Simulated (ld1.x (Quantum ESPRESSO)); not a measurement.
# Ge: generating and testing an ultrasoft potential

Task: generate the file, and judge it by its errors in other configurations, its logarithmic derivatives, its ghosts and its cutoff.

The numbers are computed with ld1.x (Quantum ESPRESSO) 7.5 (LDA (PZ), scalar-relativistic, spin-unpolarised reference atom).

**1. Settings**

The settings as typed:

```
element                 : germanium (Ge, Z = 32)
type                    : ultrasoft
frozen core             : [Ar]
valence charge          : 14
reference configuration : 3d10 4s2 4p2
partial waves           : 4s (bound): rcut 1.85, rcutus 2.10 bohr; 4s channel at 2.45 Ry: rcut 1.85, rcutus 2.10 bohr; 4p (bound): rcut 1.60, rcutus 1.85 bohr; 4p channel at 3.9 Ry: rcut 1.60, rcutus 1.85 bohr; 3d (bound): rcut 1.10, rcutus 1.40 bohr; 3d channel at -1.35 Ry: rcut 1.10, rcutus 1.40 bohr
local potential         : all-electron potential smoothed inside 1.65 bohr (lloc = -1)
core correction         : not asked for
augmentation charge     : built from norm-conserving waves at rcut, not smoothed further
```

An earlier all-electron run gives the scale for the radii.

All-electron outer shells of the reference configuration (LDA (PZ), scalar-relativistic, ld1.x):

```json
{"shell": "3s", "level (eV)": "-167.73", "outermost node (bohr)": "0.26", "outermost maximum (bohr)": "0.54"}
{"shell": "3p", "level (eV)": "-115.38", "outermost node (bohr)": "0.23", "outermost maximum (bohr)": "0.54"}
{"shell": "3d", "level (eV)": "-29.55", "outermost node (bohr)": "–", "outermost maximum (bohr)": "0.50"}
{"shell": "4s", "level (eV)": "-11.95", "outermost node (bohr)": "0.77", "outermost maximum (bohr)": "1.73"}
{"shell": "4p", "level (eV)": "-4.05", "outermost node (bohr)": "0.82", "outermost maximum (bohr)": "2.19"}
```

**2. Generating the potential**

Ge.in reads:

```
 &input
   title='Ge', zed=32., rel=1, dft='PZ', iswitch=3,
   config='[Ar] 3d10 4s2 4p2',
   nld=3, rlderiv=2.30, eminld=-4.0, emaxld=5.0, deld=0.02
 /
 &inputp
   pseudotype=3, tm=.true., lloc=-1, rcloc=1.65,
   nlcc=.false.,
   file_pseudopw='Ge.UPF', file_wfcaegen='ae.wfc', file_wfcncgen='nc.wfc', file_beta='beta', file_chi='chi', file_wfcusgen='us.wfc'
 /
6
4S  1  0   2.00   0.00  1.85  2.10  0.0
4S  1  0   0.00   2.45  1.85  2.10  0.0
4P  2  1   2.00   0.00  1.60  1.85  0.0
4P  2  1   0.00   3.90  1.60  1.85  0.0
3D  3  2  10.00   0.00  1.10  1.40  0.0
3D  3  2   0.00  -1.35  1.10  1.40  0.0
 &test
   configts(1)='3d10 4s2 4p2'
 /
```

Run with:

```bash
$ ld1.x < Ge.in > Ge.out
```

Output in Ge.out (without the banner and most projector matrices):

```text
     Program LD1 v.7.5
     --------------------------- All-electron run ----------------------------

     Ge
     scalar relativistic calculation

     atomic number is 32.00
     dft =PZ   lsd =0 sic =0 latt =0  beta=0.20 tr2=1.0E-14
     Exchange-correlation= PZ
                           (   1   1   0   0   0   0   0)
     mesh =1207 r(mesh) = 100.41023 a.u. xmin = -7.00 dx = 0.01250
     1 Ry =  13.60569312 eV, c = 137.03599908

     n l     nl                  e(Ry)          e(Ha)          e(eV)
     1 0     1S 1( 2.00)      -804.1611      -402.0806    -10941.1695
     2 0     2S 1( 2.00)      -100.6529       -50.3264     -1369.4521
     2 1     2P 1( 6.00)       -88.0558       -44.0279     -1198.0608
     3 0     3S 1( 2.00)       -12.3282        -6.1641      -167.7335
     3 1     3P 1( 6.00)        -8.4803        -4.2401      -115.3798
     3 2     3D 1(10.00)        -2.1721        -1.0861       -29.5534
     4 0     4S 1( 2.00)        -0.8783        -0.4391       -11.9492
     4 1     4P 1( 2.00)        -0.2978        -0.1489        -4.0524

     final scf error:  4.7E-15 reached in  30 iterations

     Etot =   -4191.792465 Ry,   -2095.896232 Ha,  -57032.241907 eV

     Ekin =    4266.124265 Ry,    2133.062132 Ha,   58043.577571 eV
     Encl =  -10108.779457 Ry,   -5054.389729 Ha, -137536.951145 eV
     Eh   =    1803.889143 Ry,     901.944572 Ha,   24543.162109 eV
     Exc  =    -153.026415 Ry,     -76.513207 Ha,   -2082.030442 eV

     normalization and overlap integrals

     s(1S/1S) =  1.000000  <r> =   0.0471  <r2> =    0.0030  r(max) =   0.0309
     s(2S/2S) =  1.000000  <r> =   0.2104  <r2> =    0.0522  r(max) =   0.1754
     s(2P/2P) =  1.000000  <r> =   0.1839  <r2> =    0.0414  r(max) =   0.1418
     s(3S/3S) =  1.000000  <r> =   0.6254  <r2> =    0.4515  r(max) =   0.5402
     s(3P/3P) =  1.000000  <r> =   0.6478  <r2> =    0.4946  r(max) =   0.5402
     s(3D/3D) =  1.000000  <r> =   0.7371  <r2> =    0.6985  r(max) =   0.5012
     s(4S/4S) =  1.000000  <r> =   2.1065  <r2> =    5.1396  r(max) =   1.7277
     s(4P/4P) =  1.000000  <r> =   2.8791  <r2> =    9.9061  r(max) =   2.1908

     ------------------------ End of All-electron run ------------------------

     --------------------- Generating US pseudopotential ---------------------

      Generating local potential from pseudized AE potential:
      Matching radius rcloc =   1.6500

      Local pseudo, rcloc= 1.664 Estimated cut-off energy=     8.85 Ry

      Wfc   4S  rcut= 1.839  Using Troullier-Martins method
      Wfc-us  4S rcutus= 2.084  Estimated cut-off energy=    10.83 Ry

      Wfc   4S  rcut= 1.839  Using Troullier-Martins method
      Wfc-us  4S rcutus= 2.084  Estimated cut-off energy=    21.04 Ry

      Wfc   4P  rcut= 1.583  Using Troullier-Martins method
      Wfc-us  4P rcutus= 1.839  Estimated cut-off energy=    21.48 Ry

      Wfc   4P  rcut= 1.583  Using Troullier-Martins method
      Wfc-us  4P rcutus= 1.839  Estimated cut-off energy=    31.60 Ry

      Wfc   3D  rcut= 1.088  Using Troullier-Martins method
      Wfc-us  3D rcutus= 1.397  Estimated cut-off energy=    61.11 Ry

      Wfc   3D  rcut= 1.088  Using Troullier-Martins method
      Wfc-us  3D rcutus= 1.397  Estimated cut-off energy=    89.10 Ry

     ------------------- End of pseudopotential generation -------------------

     [... the all-electron block is printed once more ...]


     Computing logarithmic derivative in   2.28881
     Computing logarithmic derivative in   2.28881
     Computing the partial wave expansion
     R is outside the sphere for l=    0 j= 0.00
     R is outside the sphere for l=    0 j= 0.00
     R is outside the sphere for l=    1 j= 0.00
     R is outside the sphere for l=    1 j= 0.00
     R is outside the sphere for l=    2 j= 0.00
     R is outside the sphere for l=    2 j= 0.00

     ---------------------- Testing the pseudopotential ----------------------

     Ge
     scalar relativistic calculation

     atomic number is 32.00   valence charge is 14.00
     dft =PZ   lsd =0 sic =0 latt =0  beta=0.20 tr2=1.0E-14
     mesh =1207 r(mesh) = 100.41023 xmin = -7.00 dx = 0.01250

     n l     nl             e AE (Ry)        e PS (Ry)    De AE-PS (Ry)
     3 2     3D   1(10.00)       -2.17214       -2.17214        0.00000
     1 0     4S   1( 2.00)       -0.87825       -0.87826        0.00000
     2 1     4P   1( 2.00)       -0.29784       -0.29784        0.00000

     eps = 6.8E-16  iter =  4

     Etot =   -4191.792465 Ry,   -2095.896232 Ha,  -57032.241907 eV
     Etotps =  -182.205088 Ry,     -91.102544 Ha,   -2479.026517 eV

     Ekin =      39.758042 Ry,      19.879021 Ha,     540.935718 eV
     Encl =    -387.949447 Ry,    -193.974723 Ha,   -5278.321122 eV
     Ehrt =     165.127777 Ry,      82.563889 Ha,    2246.677864 eV
     Ecxc =     -22.171866 Ry,     -11.085933 Ha,    -301.663609 eV
     Epseu=      23.030406 Ry,      11.515203 Ha,     313.344632 eV

     ---------------------- End of pseudopotential test ----------------------
```

Wall time 3 s (1 thread, shared host). This counts the later configuration tests of the new file too.

All-electron and pseudo partial waves u(r) = r·R(r), from the program's wave files:

```tsv
r (bohr)	4p AE	4p PS	3d AE	3d PS
0.105	0.1508	0.0044	0.1842	0.0041
0.210	0.0277	0.0173	0.6140	0.0315
0.315	-0.1516	0.0383	0.9534	0.0970
0.420	-0.2423	0.0667	1.1187	0.2026
0.525	-0.2401	0.1013	1.1483	0.3357
0.630	-0.1777	0.1411	1.0980	0.4735
0.735	-0.0848	0.1848	1.0091	0.5900
0.840	0.0185	0.2311	0.9058	0.6643
0.945	0.1207	0.2786	0.8012	0.6868
1.050	0.2156	0.3263	0.7019	0.6613
1.155	0.3001	0.3729	0.6110	0.6022
1.260	0.3733	0.4175	0.5295	0.5290
1.365	0.4351	0.4593	0.4574	0.4574
1.470	0.4861	0.4975	0.3942	0.3942
1.575	0.5272	0.5314	0.3392	0.3392
1.680	0.5595	0.5604	0.2915	0.2915
1.785	0.5839	0.5839	0.2503	0.2503
1.890	0.6013	0.6013	0.2148	0.2148
1.995	0.6127	0.6127	0.1842	0.1842
2.100	0.6189	0.6189	0.1579	0.1579
2.205	0.6206	0.6206	0.1353	0.1353
2.310	0.6186	0.6186	0.1159	0.1159
2.415	0.6133	0.6133	0.0992	0.0992
2.520	0.6054	0.6054	0.0850	0.0850
2.625	0.5953	0.5953	0.0727	0.0727
2.730	0.5834	0.5834	0.0623	0.0623
```

**3. Testing the new file in other configurations**

Ge.test.in reads:

```
 &input
   title='Ge', zed=32., rel=1, dft='PZ', iswitch=2,
   config='[Ar] 3d10 4s2 4p2'
 /
 &test
   file_pseudo='Ge.UPF', nconf=10,
   configts(1)='3d10 4s2 4p2',
   configts(2)='3d10 4s2 4p1',
   configts(3)='3d10 4s2 4p0',
   configts(4)='3d10 4s1 4p0',
   configts(5)='3d9 4s2 4p3',
   configts(6)='3d10 4s2 4p2.3',
   configts(7)='3d10 4s1 4p2',
   configts(8)='3d10 4s0 4p0',
   configts(9)='3d10 4s2 4p2', lsdts(9)=1,
   configts(10)='3d10 4s2 4p1', lsdts(10)=1
 /
```

Run with:

```bash
$ ld1.x < Ge.test.in > Ge.test.out
```

Ge.test.out, the pseudopotential blocks, each with the warnings that came before it (excerpt; [...] marks lines left out):

```text
     ---------------------- Testing the pseudopotential ----------------------

     Ge
     scalar relativistic calculation

     atomic number is 32.00   valence charge is 14.00
     dft =PZ   lsd =0 sic =0 latt =0  beta=0.20 tr2=1.0E-14
     mesh =1207 r(mesh) = 100.41023 xmin = -7.00 dx = 0.01250

     n l     nl             e AE (Ry)        e PS (Ry)    De AE-PS (Ry)
     3 2     3D   1(10.00)       -2.17214       -2.17214        0.00000
     1 0     4S   1( 2.00)       -0.87825       -0.87826        0.00000
     2 1     4P   1( 2.00)       -0.29784       -0.29784        0.00000

     eps = 6.8E-16  iter =  4

     Etot =   -4191.792465 Ry,   -2095.896232 Ha,  -57032.241908 eV
     Etotps =  -182.205088 Ry,     -91.102544 Ha,   -2479.026517 eV

     Ekin =      39.758042 Ry,      19.879021 Ha,     540.935718 eV
     Encl =    -387.949447 Ry,    -193.974723 Ha,   -5278.321122 eV
     Ehrt =     165.127777 Ry,      82.563889 Ha,    2246.677864 eV
     Ecxc =     -22.171866 Ry,     -11.085933 Ha,    -301.663609 eV
     Epseu=      23.030406 Ry,      11.515203 Ha,     313.344632 eV

     ---------------------- End of pseudopotential test ----------------------

     ---------------------- Testing the pseudopotential ----------------------

     Ge
     [...]
     n l     nl             e AE (Ry)        e PS (Ry)    De AE-PS (Ry)
     3 2     3D   1(10.00)       -2.83786       -2.82845       -0.00942  !
     1 0     4S   1( 2.00)       -1.48072       -1.47678       -0.00394
     2 1     4P   1( 1.00)       -0.84337       -0.84032       -0.00305

     eps = 5.9E-15  iter = 19

     Etot =   -4191.231204 Ry,   -2095.615602 Ha,  -57024.605573 eV
     Etotps =  -181.644846 Ry,     -90.822423 Ha,   -2471.404037 eV
     dEtot_ae =       0.561260 Ry
     dEtot_ps =       0.560242 Ry,   Delta E=       0.001018 Ry

     [...]
     ---------------------- End of pseudopotential test ----------------------

     Warning: n=3, l=2 expected 0 nodes, found 1
     ---------------------- Testing the pseudopotential ----------------------

     Ge
     [...]
     n l     nl             e AE (Ry)        e PS (Ry)    De AE-PS (Ry)
     3 2     3D   1(10.00)       -3.64131       -3.47812       -0.16319  !
     1 0     4S   1( 2.00)       -2.17815       -2.12753       -0.05062  !
     2 1     4P   1( 0.00)       -1.47900       -1.43065       -0.04834  !

     eps = 9.2E-15  iter = 41

     Etot =   -4190.076128 Ry,   -2095.038064 Ha,  -57008.889960 eV
     Etotps =  -180.502774 Ry,     -90.251387 Ha,   -2455.865357 eV
     dEtot_ae =       1.716336 Ry
     dEtot_ps =       1.702314 Ry,   Delta E=       0.014023 Ry

     [...]
     ---------------------- End of pseudopotential test ----------------------
```

7 tests gave no usable energy difference (3d10 4s1 4p0; 3d9 4s2 4p3; 3d10 4s2 4p2.3; 3d10 4s1 4p2; others); the test run stopped with "negative rho".

The tests as a table, with energies relative to 3d10 4s2 4p2. A star marks tests that logged a warning. The frozen-core shift comes from a second all-electron run, not shown, with the core orbitals held at their reference shape; it is that run's ΔE less the relaxed one.

```csv
valence configuration,charge,ΔE all-electron (eV),error AE − PS (meV),frozen-core shift (meV)
3d10 4s2 4p1,+1,7.636,+14,+0.8
3d10 4s2 4p0 *,+2,23.352,+191,+3.1
```

**4. Does it scatter like the atom?**

Taken from the files of the generation run. The phase is arctan(r·u′/u) with u = r·R, unwrapped, with energies in Ry. A pole is an energy at which the radial function vanishes at the test radius. The pseudo phase is shifted by a multiple of π to meet the all-electron one at the reference energy. Levels narrower than the energy grid can be missing from the poles. The last column is the largest difference on the grid between −1 and +1 Ry.

```tsv
channel	radius (bohr)	reference (Ry)	poles AE	poles PS	window around the reference with phases within 0.05 rad (Ry)	largest difference near zero (rad)
s	2.29	-0.88	0.76	-0.18, 1.81	-1.3 to -0.5	3.004
p	2.29	-0.30	2.07	2.06	the whole range	0.001
d	2.29	-2.17	-2.13, 4.39	-2.13, 4.40	the whole range	0.002
```

Phases (rad) along the scan:

```tsv
E (Ry)	s AE	s PS	p AE	p PS
-4.00	1.295	1.286	1.324	1.324
-3.52	1.263	1.251	1.303	1.302
-3.04	1.216	1.200	1.275	1.274
-2.56	1.142	1.119	1.237	1.236
-2.08	1.004	0.969	1.181	1.180
-1.60	0.670	0.617	1.091	1.090
-1.12	-0.261	-0.282	0.920	0.919
-0.64	-1.083	-1.100	0.516	0.516
-0.16	-1.371	-1.610	-0.382	-0.382
0.32	-1.500	-4.390	-1.057	-1.057
0.80	-1.576	-4.580	-1.325	-1.326
1.28	-1.632	-4.658	-1.454	-1.456
1.76	-1.679	-4.708	-1.533	-1.534
2.24	-1.725	-4.747	-1.589	-1.590
2.72	-1.776	-4.780	-1.635	-1.636
3.20	-1.840	-4.811	-1.677	-1.678
3.68	-1.930	-4.843	-1.721	-1.721
4.16	-2.080	-4.880	-1.771	-1.771
4.64	-2.378	-4.926	-1.837	-1.834
```

**5. Cutoff and ghost test in a Bessel basis**

This step uses the generator's waves and projectors in a separate script. Basis: spherical Bessel functions vanishing at 20 bohr, q² up to the cutoff; potential fixed at the reference.

Even at 400 Ry an occupied level stays 354 mRy from its reference, so no cutoffs are read; the levels have long settled, so the basis size isn't the cause: the level found isn't the valence state, or the test fails for this file. The ghost test is not conclusive.

**6. Outcome**

| quantity | value |
| --- | --- |
| cutoffs | not determined |
| bound ghosts | not determined |
| largest test error (AE − PS) | +191 meV, for 3d10 4s2 4p0 (this test logged a warning) (7 tests unsolved) |
| largest phase difference near zero energy, channels read | 3.004 rad |
| lowest eigenvalue of the overlap (Bessel basis) | 0.351 (s) |

**Reading.** The worst unpolarised test, 3d10 4s2 4p0, is off by 191 meV on 23.4 eV; by total energies transferability rates as poor. Freezing the core alone would shift it much less, so the error comes from the pseudisation. The test run broke off, so later configurations gave nothing; the verdict rests on few tests. Even at 400 Ry an occupied level stays 354 mRy from its reference, so no cutoffs are read; the levels have long settled, so the basis size isn't the cause: the level found isn't the valence state, or the test fails for this file. Ghosts could not be judged. Of the channels read, s scatters worst near zero energy, by up to 3.00 rad. A step near π is an extra or missing state, not a misfit of shape. The pseudo curves have a pole with no partner nearby in the atom's: s at -0.18 Ry. These are tests on the free atom; a crystal test is still owed.
